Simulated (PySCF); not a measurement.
# Solver options tried on HgH, part 2 of 2

PySCF 2.14.0; each run moves one setting of the base script, with the edits that it forces. Earlier steps stand in the parts before.

**6. Damping 0.5**

Edit 4 changes damping: none → 0.5.

File input.py:

```python
from pyscf import gto, scf, mp

mol = gto.M(
    atom='Hg 0 0 0; H 0 0 1.695',
    basis='crenbl',
    ecp={'Hg': 'crenbl'},
    charge=0,
    spin=1,
    verbose=4,
)
mf = scf.UHF(mol)
mf.damp = 0.5
mf.diis_start_cycle = 8
mf.kernel()
mp.MP2(mf).kernel()
mf.dip_moment()
print('orbital energies (hartree):', [e[max(0, n-3):n+3].round(4) for e, n in zip(mf.mo_energy, mol.nelec)])
```

On the command line:

```bash
> OMP_NUM_THREADS=1 python input.py
```

The log of the run:

```text
PySCF version 2.14.0

[INPUT] verbose = 4
[INPUT] num. atoms = 2
[INPUT] num. electrons = 21
[INPUT] charge = 0
[INPUT] spin (= nelec alpha-beta = 2S) = 1
[INPUT] symmetry False subgroup None
[INPUT] Mole.unit = angstrom
[INPUT] Symbol           X                Y                Z      unit          X                Y                Z       unit  Magmom
[INPUT]  1 Hg     0.000000000000   0.000000000000   0.000000000000 AA    0.000000000000   0.000000000000   0.000000000000 Bohr   0.0
[INPUT]  2 H      0.000000000000   0.000000000000   1.695000000000 AA    0.000000000000   0.000000000000   3.203085781138 Bohr   0.0

nuclear repulsion = 6.2439788899115
number of shells = 18
number of NR pGTOs = 44
number of NR cGTOs = 44
basis = crenbl
ecp = {'Hg': 'crenbl'}

******** <class 'pyscf.scf.uhf.UHF'> ********
method = UHF
initial guess = minao
damping factor = 0.5
level_shift factor = 0
DIIS = <class 'pyscf.scf.diis.CDIIS'>
diis_start_cycle = 8
diis_space = 8
diis_damp = 0
SCF conv_tol = 1e-09
SCF conv_tol_grad = None
SCF max_cycles = 50
direct_scf = True
direct_scf_tol = 1e-13
number electrons alpha = 11  beta = 10
Set gradient conv threshold to 3.16228e-05
init E= -116.39097947109
[... the frontier-level lines of each cycle are left out ...]

cycle= 1 E= -152.688920249852  delta_E= -36.3  |g|=  1.5  |ddm|= 55.7
cycle= 2 E= -153.150184089327  delta_E= -0.461  |g|= 0.531  |ddm|= 10.4
cycle= 3 E= -153.190976186315  delta_E= -0.0408  |g|= 0.249  |ddm|= 2.09
cycle= 4 E= -153.19715075116  delta_E= -0.00617  |g|= 0.13  |ddm|= 0.511
cycle= 5 E= -153.199267523088  delta_E= -0.00212  |g|= 0.0697  |ddm|= 0.239
cycle= 6 E= -153.200256079427  delta_E= -0.000989  |g|= 0.0385  |ddm|= 0.149
cycle= 7 E= -153.200786393315  delta_E= -0.00053  |g|= 0.0227  |ddm|= 0.105
cycle= 8 E= -153.201326824887  delta_E= -0.00054  |g|= 0.00882  |ddm|= 0.161
cycle= 9 E= -153.201519787001  delta_E= -0.000193  |g|= 0.00563  |ddm|= 0.106
cycle= 10 E= -153.201658927111  delta_E= -0.000139  |g|= 0.0021  |ddm|= 0.159
cycle= 11 E= -153.201677212362  delta_E= -1.83e-05  |g|= 0.000694  |ddm|= 0.0636
cycle= 12 E= -153.201678934536  delta_E= -1.72e-06  |g|= 0.000303  |ddm|= 0.0221
cycle= 13 E= -153.20167912473  delta_E= -1.9e-07  |g|= 0.000109  |ddm|= 0.00619
cycle= 14 E= -153.201679143922  delta_E= -1.92e-08  |g|= 1.92e-05  |ddm|= 0.00207
cycle= 15 E= -153.201679145077  delta_E= -1.16e-09  |g|= 4.88e-06  |ddm|= 0.000521
cycle= 16 E= -153.201679145126  delta_E= -4.83e-11  |g|= 1.2e-06  |ddm|= 6.91e-05
Extra cycle  E= -153.201679145129  delta_E= -2.81e-12  |g|= 5.94e-07  |ddm|= 1.28e-05
converged SCF energy = -153.201679145129  <S^2> = 0.7810383  2S+1 = 2.0308011

******** <class 'pyscf.mp.ump2.UMP2'> ********
nocc = (np.int64(11), np.int64(10)), nmo = (44, 44)
E(UMP2) = -153.406553600969  E_corr = -0.204874455840149
E(SCS-UMP2) = -153.393573976049  E_corr = -0.191894830920429
E_corr(same-spin) = -0.0622552108704805
E_corr(oppo-spin) = -0.142619244969668
Dipole moment(X, Y, Z, Debye): -0.00000,  0.00000, -0.47669
orbital energies (hartree): [array([-0.6333, -0.4676, -0.289 ,  0.1599,  0.1599,  0.1999]), array([-0.6291, -0.6291, -0.403 ,  0.0489,  0.1821,  0.1821])]
```

Wall time 0.84 s (1 thread of Arm Neoverse V2, shared host).

This run: E(SCF) = -153.201679 Eh (no change), 16 cycles, E(MP2) − E(SCF) = -0.20487 Eh, ⟨S²⟩ = 0.781, μ = 0.48 D (of the SCF density).

The script also starts DIIS later, which adds to the count of cycles.

**7. Initial guess 1e**

Edit 5 changes initial guess: minao → 1e.

File input.py:

```python
from pyscf import gto, scf, mp

mol = gto.M(
    atom='Hg 0 0 0; H 0 0 1.695',
    basis='crenbl',
    ecp={'Hg': 'crenbl'},
    charge=0,
    spin=1,
    verbose=4,
)
mf = scf.UHF(mol)
mf.init_guess = '1e'
mf.kernel()
mp.MP2(mf).kernel()
mf.dip_moment()
print('orbital energies (hartree):', [e[max(0, n-3):n+3].round(4) for e, n in zip(mf.mo_energy, mol.nelec)])
```

On the command line:

```bash
> OMP_NUM_THREADS=1 python input.py
```

The log of the run:

```text
PySCF version 2.14.0

[INPUT] verbose = 4
[INPUT] num. atoms = 2
[INPUT] num. electrons = 21
[INPUT] charge = 0
[INPUT] spin (= nelec alpha-beta = 2S) = 1
[INPUT] symmetry False subgroup None
[INPUT] Mole.unit = angstrom
[INPUT] Symbol           X                Y                Z      unit          X                Y                Z       unit  Magmom
[INPUT]  1 Hg     0.000000000000   0.000000000000   0.000000000000 AA    0.000000000000   0.000000000000   0.000000000000 Bohr   0.0
[INPUT]  2 H      0.000000000000   0.000000000000   1.695000000000 AA    0.000000000000   0.000000000000   3.203085781138 Bohr   0.0

nuclear repulsion = 6.2439788899115
number of shells = 18
number of NR pGTOs = 44
number of NR cGTOs = 44
basis = crenbl
ecp = {'Hg': 'crenbl'}

******** <class 'pyscf.scf.uhf.UHF'> ********
method = UHF
initial guess = 1e
damping factor = 0
level_shift factor = 0
DIIS = <class 'pyscf.scf.diis.CDIIS'>
diis_start_cycle = 1
diis_space = 8
diis_damp = 0
SCF conv_tol = 1e-09
SCF conv_tol_grad = None
SCF max_cycles = 50
direct_scf = True
direct_scf_tol = 1e-13
number electrons alpha = 11  beta = 10
Set gradient conv threshold to 3.16228e-05
Initial guess from hcore.
[... the frontier-level lines of each cycle are left out ...]

init E= -133.710033830216
cycle= 1 E= -125.211529112271  delta_E=  8.5  |g|= 5.76  |ddm|=  218
cycle= 2 E= -143.314956994755  delta_E= -18.1  |g|= 5.72  |ddm|=  161
cycle= 3 E= -151.553220846127  delta_E= -8.24  |g|= 2.16  |ddm|= 97.7
cycle= 4 E= -153.099832043242  delta_E= -1.55  |g|= 0.436  |ddm|= 30.9
cycle= 5 E= -153.199063253772  delta_E= -0.0992  |g|= 0.0389  |ddm|=  5.7
cycle= 6 E= -153.20091277562  delta_E= -0.00185  |g|= 0.0171  |ddm|= 0.466
cycle= 7 E= -153.201481284104  delta_E= -0.000569  |g|= 0.00718  |ddm|= 0.266
cycle= 8 E= -153.2016300943  delta_E= -0.000149  |g|= 0.0032  |ddm|= 0.184
cycle= 9 E= -153.201674237424  delta_E= -4.41e-05  |g|= 0.00155  |ddm|= 0.0955
cycle= 10 E= -153.201678927495  delta_E= -4.69e-06  |g|= 0.000278  |ddm|= 0.0356
cycle= 11 E= -153.201679133224  delta_E= -2.06e-07  |g|= 7.28e-05  |ddm|= 0.00894
cycle= 12 E= -153.201679144499  delta_E= -1.13e-08  |g|= 1.74e-05  |ddm|= 0.00134
cycle= 13 E= -153.201679145111  delta_E= -6.12e-10  |g|= 3.31e-06  |ddm|= 0.000312
Extra cycle  E= -153.201679145125  delta_E= -1.41e-11  |g|= 1.58e-06  |ddm|= 3.45e-05
converged SCF energy = -153.201679145125  <S^2> = 0.78103901  2S+1 = 2.0308018

******** <class 'pyscf.mp.ump2.UMP2'> ********
nocc = (np.int64(11), np.int64(10)), nmo = (44, 44)
E(UMP2) = -153.406553573527  E_corr = -0.204874428401823
E(SCS-UMP2) = -153.393573940119  E_corr = -0.191894794993571
E_corr(same-spin) = -0.062255214333019
E_corr(oppo-spin) = -0.142619214068804
Dipole moment(X, Y, Z, Debye): -0.00000,  0.00000, -0.47669
orbital energies (hartree): [array([-0.6333, -0.4676, -0.289 ,  0.1599,  0.1599,  0.1999]), array([-0.6291, -0.6291, -0.403 ,  0.0489,  0.1821,  0.1821])]
```

Run time: 0.85 s. Hardware: 1 thread of Arm Neoverse V2, shared host.

This run: E(SCF) = -153.201679 Eh (no change), 13 cycles, E(MP2) − E(SCF) = -0.20487 Eh, ⟨S²⟩ = 0.781, μ = 0.48 D (of the SCF density).

**8. Damping 0.2**

Edit 6 changes damping: none → 0.2.

File input.py:

```python
from pyscf import gto, scf, mp

mol = gto.M(
    atom='Hg 0 0 0; H 0 0 1.695',
    basis='crenbl',
    ecp={'Hg': 'crenbl'},
    charge=0,
    spin=1,
    verbose=4,
)
mf = scf.UHF(mol)
mf.damp = 0.2
mf.diis_start_cycle = 8
mf.kernel()
mp.MP2(mf).kernel()
mf.dip_moment()
print('orbital energies (hartree):', [e[max(0, n-3):n+3].round(4) for e, n in zip(mf.mo_energy, mol.nelec)])
```

On the command line:

```bash
> OMP_NUM_THREADS=1 python input.py
```

The log of the run:

```text
PySCF version 2.14.0

[INPUT] verbose = 4
[INPUT] num. atoms = 2
[INPUT] num. electrons = 21
[INPUT] charge = 0
[INPUT] spin (= nelec alpha-beta = 2S) = 1
[INPUT] symmetry False subgroup None
[INPUT] Mole.unit = angstrom
[INPUT] Symbol           X                Y                Z      unit          X                Y                Z       unit  Magmom
[INPUT]  1 Hg     0.000000000000   0.000000000000   0.000000000000 AA    0.000000000000   0.000000000000   0.000000000000 Bohr   0.0
[INPUT]  2 H      0.000000000000   0.000000000000   1.695000000000 AA    0.000000000000   0.000000000000   3.203085781138 Bohr   0.0

nuclear repulsion = 6.2439788899115
number of shells = 18
number of NR pGTOs = 44
number of NR cGTOs = 44
basis = crenbl
ecp = {'Hg': 'crenbl'}

******** <class 'pyscf.scf.uhf.UHF'> ********
method = UHF
initial guess = minao
damping factor = 0.2
level_shift factor = 0
DIIS = <class 'pyscf.scf.diis.CDIIS'>
diis_start_cycle = 8
diis_space = 8
diis_damp = 0
SCF conv_tol = 1e-09
SCF conv_tol_grad = None
SCF max_cycles = 50
direct_scf = True
direct_scf_tol = 1e-13
number electrons alpha = 11  beta = 10
Set gradient conv threshold to 3.16228e-05
init E= -116.39097947109
[... the frontier-level lines of each cycle are left out ...]

cycle= 1 E= -152.688920249852  delta_E= -36.3  |g|=  1.5  |ddm|= 55.7
cycle= 2 E= -153.156081879315  delta_E= -0.467  |g|= 0.489  |ddm|= 15.3
cycle= 3 E= -153.194966937681  delta_E= -0.0389  |g|= 0.124  |ddm|= 3.69
cycle= 4 E= -153.200047398464  delta_E= -0.00508  |g|= 0.0467  |ddm|=  1.4
cycle= 5 E= -153.201020714432  delta_E= -0.000973  |g|= 0.0163  |ddm|= 0.246
cycle= 6 E= -153.201348251886  delta_E= -0.000328  |g|= 0.00924  |ddm|= 0.229
cycle= 7 E= -153.201498056114  delta_E= -0.00015  |g|= 0.00602  |ddm|= 0.0638
cycle= 8 E= -153.201591200947  delta_E= -9.31e-05  |g|= 0.00415  |ddm|= 0.0893
cycle= 9 E= -153.201634493345  delta_E= -4.33e-05  |g|= 0.00288  |ddm|= 0.0472
cycle= 10 E= -153.201669132676  delta_E= -3.46e-05  |g|= 0.0017  |ddm|= 0.0792
cycle= 11 E= -153.201677994757  delta_E= -8.86e-06  |g|= 0.000598  |ddm|= 0.0433
cycle= 12 E= -153.201679125454  delta_E= -1.13e-06  |g|= 8.55e-05  |ddm|= 0.019
cycle= 13 E= -153.201679143889  delta_E= -1.84e-08  |g|= 2.45e-05  |ddm|= 0.0031
cycle= 14 E= -153.201679145065  delta_E= -1.18e-09  |g|= 5.77e-06  |ddm|= 0.000381
cycle= 15 E= -153.201679145123  delta_E= -5.83e-11  |g|= 1.46e-06  |ddm|= 9.98e-05
Extra cycle  E= -153.201679145127  delta_E= -4.26e-12  |g|= 7.27e-07  |ddm|= 1.78e-05
converged SCF energy = -153.201679145127  <S^2> = 0.78103809  2S+1 = 2.0308009

******** <class 'pyscf.mp.ump2.UMP2'> ********
nocc = (np.int64(11), np.int64(10)), nmo = (44, 44)
E(UMP2) = -153.406553677472  E_corr = -0.204874532344191
E(SCS-UMP2) = -153.393574056178  E_corr = -0.191894911050511
E_corr(same-spin) = -0.0622552243413672
E_corr(oppo-spin) = -0.142619308002824
Dipole moment(X, Y, Z, Debye):  0.00000,  0.00000, -0.47669
orbital energies (hartree): [array([-0.6333, -0.4676, -0.289 ,  0.1599,  0.1599,  0.1999]), array([-0.6291, -0.6291, -0.403 ,  0.0489,  0.1821,  0.1821])]
```

Run time: 0.85 s. Hardware: 1 thread of Arm Neoverse V2, shared host.

Outcome: E(SCF) = -153.201679 Eh (no change), 15 cycles, E(MP2) − E(SCF) = -0.20487 Eh, ⟨S²⟩ = 0.781, μ = 0.48 D (of the SCF density).

The script also starts DIIS later, which adds to the count of cycles.

**9. Side by side**

This closing draws on all 2 parts.

```tsv
run	E(SCF) (hartree)	from base (eV)	cycles	gap, α spin (eV)	SCF dipole (D)	after the SCF
base	-153.201679	0	11	12.22	0.48	MP2 correlation -5.575 eV
smearing width 0.01 hartree	-153.116617	not comparable	9	n/a	0.64	n/a
second-order solver on	-153.201679	0.0000	3 macro	12.22	0.48	MP2 correlation -5.575 eV
smearing width 0.05 hartree	-153.108507	not comparable	12	n/a	0.64	n/a
damping 0.5	-153.201679	0.0000	16	12.22	0.48	MP2 correlation -5.575 eV
initial guess 1e	-153.201679	0.0000	13	12.22	0.48	MP2 correlation -5.575 eV
damping 0.2	-153.201679	0.0000	15	12.22	0.48	MP2 correlation -5.575 eV
```

Wall time on 1 thread of Arm Neoverse V2, shared host, start-up included: base 0.88 s; smearing width 0.01 hartree 0.7 s; second-order solver on 0.89 s; smearing width 0.05 hartree 0.69 s; damping 0.5 0.84 s; initial guess 1e 0.85 s; damping 0.2 0.85 s.

Distance from each run's final energy (log10 hartree) by cycle:

```tsv
run	cycle 1	cycle 2	cycle 3	cycle 5	cycle 8	cycle 12
base	-0.3	-0.6	-2.3	-3.6	-6.3	done
smearing width 0.01 hartree	-0.3	-0.6	-2.5	-5.0	-9.5	done
second-order solver on	-2.4	< -11	< -11	done	done	done
smearing width 0.05 hartree	-0.3	-0.5	-2.4	-5.7	-7.9	-9.9
damping 0.5	-0.3	-1.3	-2.0	-2.6	-3.5	-6.7
initial guess 1e	1.4	1.0	0.2	-2.6	-4.3	-9.2
damping 0.2	-0.3	-1.3	-2.2	-3.2	-4.1	-7.7
```

In words: No change of the SCF energy comes from second-order solver on or damping 0.5 or initial guess 1e or damping 0.2. The base needs 11 cycles and the run with damping 0.5 needs 16.
